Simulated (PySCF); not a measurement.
# IrF4: ligand-field states, part 3 of 3

PySCF 2.14.0. Atoms count from 0.

## Step 8: Ligand-field states: state-averaged CASSCF (angle to the S4 axis at 80°)

Job settings and geometry (Å):

```
{"job": {"kind": "lf", "basis": {"metal": "x2c-TZVPall", "ligand": "x2c-SVPall"}, "nevpt": true, "reuse": true}, "charge": 0, "metal": "Ir", "open_shell": "d5"}
Ir     0.000000     0.000000     0.000000
F      1.256937     1.256937     0.313435
F     -1.256937    -1.256937     0.313435
F     -1.256937     1.256937    -0.313435
F      1.256937    -1.256937    -0.313435
```

With the program's defaults for keys left out, this is: state-averaged CASSCF of the metal d shell, SC-NEVPT2 on the averaged canonical orbitals, state-interaction spin-orbit coupling.

The log of the run:

```text
basis functions 137, electrons 113, active (5e, 5o)
start from the orbitals of the previous structure
stage 1: DIIS on the effective Fock matrix, level shift 0.30
cycle   1  E = -18222.1022701153  dE = -1.822e+04  max|g| = 1.855e+01
cycle   2  E = -18223.9083257971  dE = -1.806e+00  max|g| = 4.872e-01
cycle   3  E = -18224.0268411814  dE = -1.185e-01  max|g| = 1.345e-01
cycle   4  E = -18224.0381054423  dE = -1.126e-02  max|g| = 5.593e-02
cycle   5  E = -18224.0434023379  dE = -5.297e-03  max|g| = 2.669e-02
cycle   6  E = -18224.0443062256  dE = -9.039e-04  max|g| = 1.190e-02
cycle   7  E = -18224.0445432290  dE = -2.370e-04  max|g| = 6.706e-03
cycle   8  E = -18224.0446264965  dE = -8.327e-05  max|g| = 4.259e-03
cycle   9  E = -18224.0446488380  dE = -2.234e-05  max|g| = 2.300e-03
cycle  10  E = -18224.0446564759  dE = -7.638e-06  max|g| = 1.119e-03
cycle  11  E = -18224.0446589100  dE = -2.434e-06  max|g| = 6.034e-04
cycle  12  E = -18224.0446596716  dE = -7.616e-07  max|g| = 3.181e-04
cycle  13  E = -18224.0446598835  dE = -2.120e-07  max|g| = 1.504e-04
cycle  14  E = -18224.0446599408  dE = -5.729e-08  max|g| = 6.102e-05
cycle  15  E = -18224.0446599552  dE = -1.436e-08  max|g| = 3.621e-05
cycle  16  E = -18224.0446599591  dE = -3.929e-09  max|g| = 2.166e-05
cycle  17  E = -18224.0446599603  dE = -1.248e-09  max|g| = 1.489e-05
cycle  18  E = -18224.0446599608  dE = -4.875e-10  max|g| = 9.734e-06
converged average energy = -18224.0446599608

 mult deg   label        CASSCF/cm-1   NEVPT2/cm-1
   4   1   4B2                 0.0           0.0
   2   1   2A1             11482.4       10576.8
   2   1   2B2             12415.6       11500.6
   4   2   4E               5874.9       12177.3
   2   2   2E              12620.4       12213.7
   2   1   2A2             14320.4       12943.2
   4   1   4A2              8000.5       16012.8
   2   2   2E              15147.6       18234.4
   2   1   2B1             17178.1       19634.9
   2   1   2A1             16749.5       20719.8
   2   2   2E              23169.9       22694.4
   2   2   2E              17543.2       22754.7
   2   1   2A2             22100.3       26451.1
   2   1   2B1             20401.2       27792.8
   2   1   2B2             24495.5       28444.2
   2   1   2B1             31209.2       35226.6
   2   1   2A1             34342.8       36754.9
   6   1   6A1             29556.3       41213.2
   4   1   4B1             41695.0       43339.4
   2   2   2E              37737.2       46229.2
   4   2   4E              43774.5       46596.6
   2   1   2A2             53348.5       53273.2
   2   1   2B1             54397.3       53911.2
   4   2   4E              47712.5       54314.7
   2   2   2E              53197.4       54424.3
   4   1   4A1             47084.4       56157.0
   2   1   2A1             55240.9       56162.4
   4   1   4A1             49778.6       57455.7
   2   2   2E              56924.5       57477.4
   2   1   2B2             56444.7       57881.4
   4   1   4B2             51196.9       59057.8
   4   1   4A1             51743.8       59627.2
   4   1   4B1             55301.3       60601.9
   2   1   2B2             57138.3       63456.9
   2   2   2E              60583.1       64182.2
   2   2   2E              58990.1       64206.5
   2   1   2A1             60533.5       66649.7
   2   1   2B2             61489.1       66846.0
   4   1   4A2             63093.8       67081.7
   2   1   2B1             63829.0       68099.6
   2   1   2A1             64150.9       68447.8
   2   1   2B1             67180.6       69222.7
   2   1   2A1             67037.3       69784.0
   4   2   4E              62517.9       70828.3
   2   1   2B2             66807.7       73433.0
   2   1   2A2             71365.2       74879.0
   2   1   2B2             75094.1       76003.6
   2   1   2A2             74163.4       76007.6
   4   2   4E              68069.9       77782.4
   2   2   2E              75457.2       81506.5
   2   2   2E              73676.1       81746.0
   2   2   2E              79344.2       85249.6
   2   2   2E              83110.9       88925.2
   4   1   4B1             77571.9       89391.1
   2   2   2E              97811.0       98291.7
   2   1   2A2             92425.0       99352.8
   2   1   2B1             90960.9       99727.4
   4   1   4A2             92282.9       99785.9
   2   1   2A1             94533.3      101660.1
   2   1   2B1            101719.4      104356.0

spin-orbit levels / cm-1
      0.00  x2  4B2 0.82 4E 0.05 2E 0.04
    745.63  x2  4B2 0.89 4E 0.06
   7145.11  x2  4E 0.40 2A1 0.36 4B2 0.07
  10237.40  x2  2E 0.41 4A2 0.21 4E 0.13
  10990.03  x2  4E 0.39 2A2 0.34 2A1 0.10
  11368.88  x2  2B2 0.67 4E 0.16 2E 0.06
  11917.04  x2  2E 0.66 4E 0.09 4A2 0.09
  14483.28  x2  4E 0.62 4A2 0.13 2E 0.10
  14898.29  x2  4E 0.34 2A1 0.23 4A2 0.21
  15062.51  x2  4E 0.70 2E 0.11 2B2 0.07
  16462.42  x2  4E 0.38 2A2 0.37 2A1 0.10
  18342.50  x2  4A2 0.30 2E 0.24 2E 0.16
  19117.64  x2  2E 0.38 4E 0.18 4A2 0.11
  19866.33  x2  4A2 0.41 2A1 0.15 2E 0.10
  22440.70  x2  2E 0.56 4A2 0.17 2B1 0.12
  23239.66  x2  2B1 0.41 2E 0.26 2E 0.11
  24312.56  x2  2A1 0.39 2E 0.33 2E 0.15
  24368.78  x2  2E 0.82 4A2 0.05 2B1 0.05
  25606.46  x2  2E 0.66 2A2 0.14 2A2 0.06
  26743.36  x2  2E 0.63 2B1 0.22 2B2 0.06
  27163.94  x2  2E 0.33 2A2 0.17 2A1 0.16
  29638.33  x2  2B1 0.73 2B2 0.09 2E 0.06
  30920.02  x2  2A2 0.56 2E 0.17 2E 0.09
  31223.15  x2  2B2 0.76 2B1 0.13
  39634.26  x2  2A1 0.84 2E 0.06
  40231.21  x2  2B1 0.77 4E 0.05 2E 0.04
  40574.87  x2  6A1 0.62 4E 0.20 4B1 0.07
  41741.48  x2  6A1 0.72 4E 0.17 4B1 0.03
  41974.18  x2  6A1 0.61 4E 0.24 4B1 0.06
  44739.41  x2  4B1 0.68 6A1 0.12 4E 0.09
```

Wall time 9.4 s (1 thread of Arm Neoverse V2, shared host); peak memory 0.35 GiB.

Warnings kept with the result: strongly covalent, metal-shell active space is small for this complex.

In short:

```csv
quantity,value
spin-orbit constant ζ,3628 cm⁻¹
```

Powder susceptibility:

```csv
T (K),χT (cm³ K/mol),μ(eff)
2,0.748,2.45
20,0.781,2.50
100,0.926,2.72
300,1.275,3.19
```

## Step 9: Ligand-field states: state-averaged CASSCF (angle to the S4 axis at 90°)

Job settings and geometry (Å):

```
{"job": {"kind": "lf", "basis": {"metal": "x2c-TZVPall", "ligand": "x2c-SVPall"}, "nevpt": true, "reuse": true}, "charge": 0, "metal": "Ir", "open_shell": "d5"}
Ir     0.000000     0.000000     0.000000
F      1.276328     1.276328     0.000000
F     -1.276328    -1.276328     0.000000
F     -1.276328     1.276328     0.000000
F      1.276328    -1.276328     0.000000
```

Method: state-averaged CASSCF of the metal d shell, SC-NEVPT2 on the averaged canonical orbitals, state-interaction spin-orbit coupling.

The log of the run:

```text
basis functions 137, electrons 113, active (5e, 5o)
start from the orbitals of the previous structure
stage 1: DIIS on the effective Fock matrix, level shift 0.30
cycle   1  E = -18221.0968249283  dE = -1.822e+04  max|g| = 3.208e+01
cycle   2  E = -18223.8032193470  dE = -2.706e+00  max|g| = 6.260e-01
cycle   3  E = -18223.9903539650  dE = -1.871e-01  max|g| = 2.012e-01
cycle   4  E = -18224.0086838451  dE = -1.833e-02  max|g| = 7.444e-02
cycle   5  E = -18224.0188997466  dE = -1.022e-02  max|g| = 3.493e-02
cycle   6  E = -18224.0209884358  dE = -2.089e-03  max|g| = 1.651e-02
cycle   7  E = -18224.0217135660  dE = -7.251e-04  max|g| = 1.297e-02
cycle   8  E = -18224.0220897946  dE = -3.762e-04  max|g| = 1.021e-02
cycle   9  E = -18224.0222814069  dE = -1.916e-04  max|g| = 7.344e-03
cycle  10  E = -18224.0223829312  dE = -1.015e-04  max|g| = 4.610e-03
cycle  11  E = -18224.0224192843  dE = -3.635e-05  max|g| = 2.644e-03
cycle  12  E = -18224.0224304305  dE = -1.115e-05  max|g| = 1.452e-03
cycle  13  E = -18224.0224336203  dE = -3.190e-06  max|g| = 7.143e-04
cycle  14  E = -18224.0224344709  dE = -8.506e-07  max|g| = 3.319e-04
cycle  15  E = -18224.0224346762  dE = -2.053e-07  max|g| = 1.467e-04
cycle  16  E = -18224.0224347329  dE = -5.669e-08  max|g| = 7.534e-05
cycle  17  E = -18224.0224347511  dE = -1.817e-08  max|g| = 4.529e-05
cycle  18  E = -18224.0224347556  dE = -4.566e-09  max|g| = 3.330e-05
cycle  19  E = -18224.0224347578  dE = -2.117e-09  max|g| = 2.210e-05
cycle  20  E = -18224.0224347585  dE = -7.603e-10  max|g| = 1.624e-05
cycle  21  E = -18224.0224347589  dE = -3.711e-10  max|g| = 1.240e-05
cycle  22  E = -18224.0224347591  dE = -2.074e-10  max|g| = 9.445e-06
converged average energy = -18224.0224347591

 mult deg   label        CASSCF/cm-1   NEVPT2/cm-1
   4   1   4B1g                0.0           0.0
   2   1   2B1g            12490.0       11745.4
   4   2   4Eg              4388.6       12429.7
   2   1   2A1g            11226.0       12661.0
   2   1   2A2g            14757.5       12826.8
   2   2   2Eg             13016.6       14169.6
   2   1   2A1g            13581.0       17089.1
   2   2   2Eg             14058.2       17654.5
   4   1   4A2g             9409.3       19232.0
   2   1   2B2g            17642.3       22145.2
   2   2   2Eg             16845.5       22751.9
   2   2   2Eg             22353.4       22948.3
   2   1   2A2g            23551.3       30162.9
   2   1   2B2g            20412.7       30713.9
   2   1   2B1g            26233.4       31864.4
   2   1   2B2g            31141.6       35105.3
   2   1   2A1g            36024.8       40109.3
   4   1   4B2g            45703.1       48184.0
   6   1   6A1g            35894.5       49831.5
   2   2   2Eg             38705.0       50443.0
   4   2   4Eg             49437.8       57052.5
   4   2   4Eg             52537.4       57740.2
   2   1   2B2g            57992.0       58649.5
   2   1   2A2g            57682.1       58699.9
   2   1   2A1g            59856.4       60679.0
   2   2   2Eg             60141.9       63214.9
   4   1   4A1g            53141.9       64609.4
   4   1   4A1g            55212.1       65612.1
   2   1   2B1g            62155.9       65963.4
   2   2   2Eg             64600.7       67017.7
   2   2   2Eg             62872.9       68119.6
   4   1   4B1g            57804.2       68202.9
   4   1   4A1g            57832.4       68508.8
   4   1   4B2g            61643.2       69332.1
   2   2   2Eg             61837.7       69665.4
   2   1   2B1g            63952.9       73962.5
   2   1   2A1g            66438.9       75677.5
   2   1   2B1g            67328.6       75807.8
   4   1   4A2g            69980.0       76235.2
   2   1   2A1g            69115.4       76444.6
   2   1   2B2g            70126.6       76825.5
   2   1   2B2g            72694.5       77320.2
   2   1   2A1g            72588.0       78708.2
   2   1   2B1g            72343.2       80575.8
   2   1   2B1g            81067.6       82399.3
   2   1   2A2g            78316.0       83932.0
   4   2   4Eg             70829.5       84159.1
   2   1   2A2g            80362.7       84608.1
   4   2   4Eg             75491.4       86404.3
   2   2   2Eg             80797.7       93569.6
   2   2   2Eg             83540.9       94582.3
   2   2   2Eg             86878.1       94645.4
   2   2   2Eg             90411.3       97930.9
   4   1   4B2g            87256.1      102980.9
   2   2   2Eg            109837.1      112133.9
   2   1   2A2g           101901.4      113127.8
   2   1   2B2g           100067.1      113162.6
   4   1   4A2g           103165.4      113869.1
   2   1   2A1g           104325.3      115337.5
   2   1   2B2g           114788.1      122294.2

spin-orbit levels / cm-1
      0.00  x2  4B1g 0.84 2Eg 0.04 4Eg 0.04
    627.48  x2  4B1g 0.90 4Eg 0.06
   7755.36  x2  4Eg 0.50 2A1g 0.30 2A2g 0.07
  10831.81  x2  4Eg 0.37 2A2g 0.33 2Eg 0.14
  10834.61  x2  2B1g 0.60 2Eg 0.19 4Eg 0.12
  13317.98  x2  4Eg 0.53 4A2g 0.11 2Eg 0.11
  14143.03  x2  2Eg 0.36 2A1g 0.24 4Eg 0.16
  15349.10  x2  4Eg 0.74 2Eg 0.11 4A2g 0.06
  15626.17  x2  4Eg 0.30 2Eg 0.24 4A2g 0.18
  16768.78  x2  4Eg 0.25 2Eg 0.21 2Eg 0.20
  17312.30  x2  2Eg 0.41 2B1g 0.20 4A2g 0.12
  17453.28  x2  2A2g 0.35 4Eg 0.19 2A1g 0.11
  17925.29  x2  4Eg 0.30 2Eg 0.29 2A1g 0.21
  21465.08  x2  2A1g 0.32 2Eg 0.26 4A2g 0.17
  23099.57  x2  4A2g 0.42 2A1g 0.24 2Eg 0.09
  23415.20  x2  2B2g 0.45 2Eg 0.27 2Eg 0.16
  23863.93  x2  2Eg 0.34 4A2g 0.32 2B2g 0.12
  24713.39  x2  2Eg 0.55 2Eg 0.18 4A2g 0.11
  25973.69  x2  2Eg 0.66 2Eg 0.09 4A2g 0.08
  27101.58  x2  2Eg 0.55 2Eg 0.12 2A1g 0.11
  28035.38  x2  2B2g 0.32 2Eg 0.31 2Eg 0.15
  33084.95  x2  2B2g 0.68 2B2g 0.11 2Eg 0.06
  33457.22  x2  2A2g 0.79 2Eg 0.07 2Eg 0.04
  34280.74  x2  2B1g 0.83 2B2g 0.07 2Eg 0.03
  40151.37  x2  2B2g 0.77 4Eg 0.05 2B2g 0.05
  42756.36  x2  2A1g 0.86 2Eg 0.06
  48527.74  x2  4B2g 0.47 6A1g 0.29 4Eg 0.19
  49270.13  x2  4B2g 0.70 4Eg 0.11 6A1g 0.10
  50218.72  x2  6A1g 0.74 4Eg 0.11 4B2g 0.09
  51247.97  x2  6A1g 0.68 4B2g 0.15 4Eg 0.08
```

Wall time 10 s (1 thread of Arm Neoverse V2, shared host); peak memory 0.35 GiB.

Warnings kept with the result: strongly covalent, metal-shell active space is small for this complex.

From this job:

```csv
quantity,value
spin-orbit constant ζ,3764 cm⁻¹
```

Powder susceptibility:

```csv
T (K),χT (cm³ K/mol),μ(eff)
2,0.787,2.51
20,0.825,2.57
100,0.996,2.82
300,1.389,3.33
```

## Step 10: Ligand field across the series

From the NEVPT2 states (cm⁻¹; the spread is that of the fitted one-electron ligand-field levels):

```csv
step,setting,ground state,next state,orbital spread,Racah B,ζ,"μ(eff), 300 K"
2,as given,2T2,6A1 at 4740,15201,537,3422,1.79
3,angle to the S4 axis at 45,2B2,2B1 at 8030,23755,528,3417,2.44
4,angle to the S4 axis at 50,2B2,2E at 7517,19380,542,3422,2.34
5,angle to the S4 axis at 60,2E,4B2 at 4261,23271,557,3425,1.70
6,angle to the S4 axis at 65,4B2,2E at 769,34374,598,3440,1.76
7,angle to the S4 axis at 72,4B2,2E at 7261,48438,622,3499,2.65
8,angle to the S4 axis at 80,4B2,2A1 at 10577,62870,636,3628,3.19
9,angle to the S4 axis at 90,4B1g,2B1g at 11745,72179,609,3764,3.33
```

## Step 11: Results

What follows sums up all 3 parts.

| quantity | value |
| --- | --- |
| spin-orbit constant ζ (step 2, state-averaged CASSCF) | 3422 cm⁻¹ |
| ground multiplicity, μ(eff) at 300 K (step 2, 4 donors at 1.81 Å) | 2, 1.79 μB |
| ground multiplicity, μ(eff) at 300 K (step 3, 4 donors at 1.81 Å) | 2, 2.44 μB |
| ground multiplicity, μ(eff) at 300 K (step 4, 4 donors at 1.81 Å) | 2, 2.34 μB |
| ground multiplicity, μ(eff) at 300 K (step 5, 4 donors at 1.80 Å) | 2, 1.70 μB |
| ground multiplicity, μ(eff) at 300 K (step 6, 4 donors at 1.81 Å) | 4, 1.76 μB |
| ground multiplicity, μ(eff) at 300 K (step 7, 4 donors at 1.81 Å) | 4, 2.65 μB |
| ground multiplicity, μ(eff) at 300 K (step 8, 4 donors at 1.80 Å) | 4, 3.19 μB |
| ground multiplicity, μ(eff) at 300 K (step 9, 4 donors at 1.81 Å) | 4, 3.33 μB |

**Reading.** In step 2 the ground spin is not settled: NEVPT2 puts multiplicity 2 lowest, 4740 cm⁻¹ below multiplicity 6, and CASSCF favours 6. In step 2, χT goes from 0.25 at 2 K to 0.40 cm³ K/mol at 300 K, as higher levels fill or mix in. In step 6 the ground spin is not settled: NEVPT2 puts multiplicity 4 lowest, 769 cm⁻¹ below multiplicity 2, within the method's error. The spread of the ligand-field levels runs from 15201 cm⁻¹ (as given) to 72179 cm⁻¹ (angle to the S4 axis at 90); μ(eff) at 300 K: 1.70 to 3.33 μB; the ground multiplicity changes (2, 4). The bonding is strongly covalent, and an active space of the metal's shell alone is small for it, so these values are rough.
